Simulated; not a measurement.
A first try at a scan of ordered alloys across composition of Os-Cu mixtures, using the program through its Python package.

`run_alloy.py`
```python
from collections import Counter

import dft
import numpy as np

FUNCTIONAL = "pbesol"
ECUT = 470
K_SPACING = 0.15
FILLING = "gaussian"
SMEARING_WIDTH = 0.05


def fcc(A, a):
    return (
        dft.Lattice.fcc(a)
        .space_group(225)
        .atom(A, (0, 0, 0))
        .primitive()
    )

A_FIRST, A_LAST = 3.82, 3.62


def solve(name, crystal):
    calc = (
        crystal.calculation()
        .functional(FUNCTIONAL)
        .basis(ECUT)
        .kpoints(spacing=K_SPACING)
        .occupations(FILLING, width=SMEARING_WIDTH)
        .scf(ediff=100)
        .band_table()
    )
    calc = calc.relax(force_tolerance=0.02, max_steps=30, cell=True)
    return calc.run(threads=1)


def volume_per_atom(outcome):
    return abs(np.linalg.det(outcome.lattice.cell_ang)) / len(outcome.lattice.sites)


def counts(outcome):
    return Counter(site.symbol for site in outcome.lattice.sites)

phases = {}
for k in range(4 + 1):
    a = A_FIRST + (A_LAST - A_FIRST) * k / 4
    cell = fcc("Os", a).conventional().resolved()
    sites = [site.position for site in cell.sites if site.symbol == "Os"]
    for position in sites[:k]:
        cell = cell.substitution("Cu", at=position, replaces="Os")
    phases[f"Os{4 - k}Cu{k}"] = cell.resolved()

done = {}
for name, crystal in phases.items():
    done[name] = solve(name, crystal)
    print(f"{name}: {done[name].report['energy_sigma0_ev']:.4f} eV, {len(done[name].lattice.sites)} atoms")

# mixing quantities against the straight line between the end members, both on this lattice
x = {name: counts(o)["Cu"] / (counts(o)["Os"] + counts(o)["Cu"]) for name, o in done.items()}
first, last = min(x, key=x.get), max(x, key=x.get)
energy = {name: o.report["energy_sigma0_ev"] / len(o.lattice.sites) for name, o in done.items()}
volume = {name: volume_per_atom(o) for name, o in done.items()}
rows = []
for name in sorted(done, key=x.get):
    line = lambda table: (1 - x[name]) * table[first] + x[name] * table[last]
    rows.append((name, x[name], 1000 * (energy[name] - line(energy)), volume[name], 100 * (volume[name] / line(volume) - 1)))
print("      cell       x(Cu)  E_mix (meV/atom)  V (A^3/atom)  excess V (%)")
for row in rows:
    print(f"{str(row[0]):>10}  {row[1]:10.3f}  {row[2]:+16.1f}  {row[3]:12.3f}  {row[4]:+12.2f}")
# a fit of these few cells to Omega x(1 - x); small periodic cells, not a random solution
shape = np.array([row[1] * (1 - row[1]) for row in rows])
print("Omega =", round(float(shape @ [row[2] for row in rows] / (shape @ shape)), 1), "meV/atom")
```

`python run_alloy.py` gives:
```text
Traceback (most recent call last):
  File "run_alloy.py", line 56, in <module>
    done[name] = solve(name, crystal)
                 ~~~~~^^^^^^^^^^^^^^^
  File "run_alloy.py", line 31, in solve
    .scf(ediff=100)
     ~~~^^^^^^^^^^^
TypeError: ScfStep.scf() got an unexpected keyword argument 'ediff'
```

What is wrong, and how is it mended?

The fault: the step has no keyword ediff; its name for that setting is tolerance, and without it the default holds. The change:

```diff
--- before
+++ after
@@ -30,3 +30,2 @@
         .occupations(FILLING, width=SMEARING_WIDTH)
-        .scf(ediff=100)
         .band_table()
```

The mended script runs so:

```console
$ python run_alloy.py
Os4Cu0: -45003.6816 eV, 4 atoms
Os3Cu1: -40339.6920 eV, 4 atoms
Os2Cu2: -35677.3938 eV, 4 atoms
Os1Cu3: -31015.7045 eV, 4 atoms
Os0Cu4: -26355.1033 eV, 4 atoms
      cell       x(Cu)  E_mix (meV/atom)  V (A^3/atom)  excess V (%)
    Os4Cu0       0.000              +0.0        13.937         +0.00
    Os3Cu1       0.250            +461.3        13.460         +1.34
    Os2Cu2       0.500            +499.7        12.876         +1.97
    Os1Cu3       0.750            +385.9        12.072         +0.84
    Os0Cu4       1.000              +0.0        11.316         +0.00
Omega = 2136.5 meV/atom
```

Caveats:
- Total energies depend on the potentials; only differences at equal settings carry meaning.
- Spin-orbit coupling, which matters for elements this heavy, is left out.
- These are small ordered cells, with both end members on the same lattice, which need not be their own; they aren't random solutions. Differences under about 40 meV an atom lie within the error of mesh and functional.
- The cells are prototypes set up for this calculation and needn't exist.
- Finished in 6 min on 1 thread of Arm Neoverse V2 (shared host), peak memory 0.68 GiB.
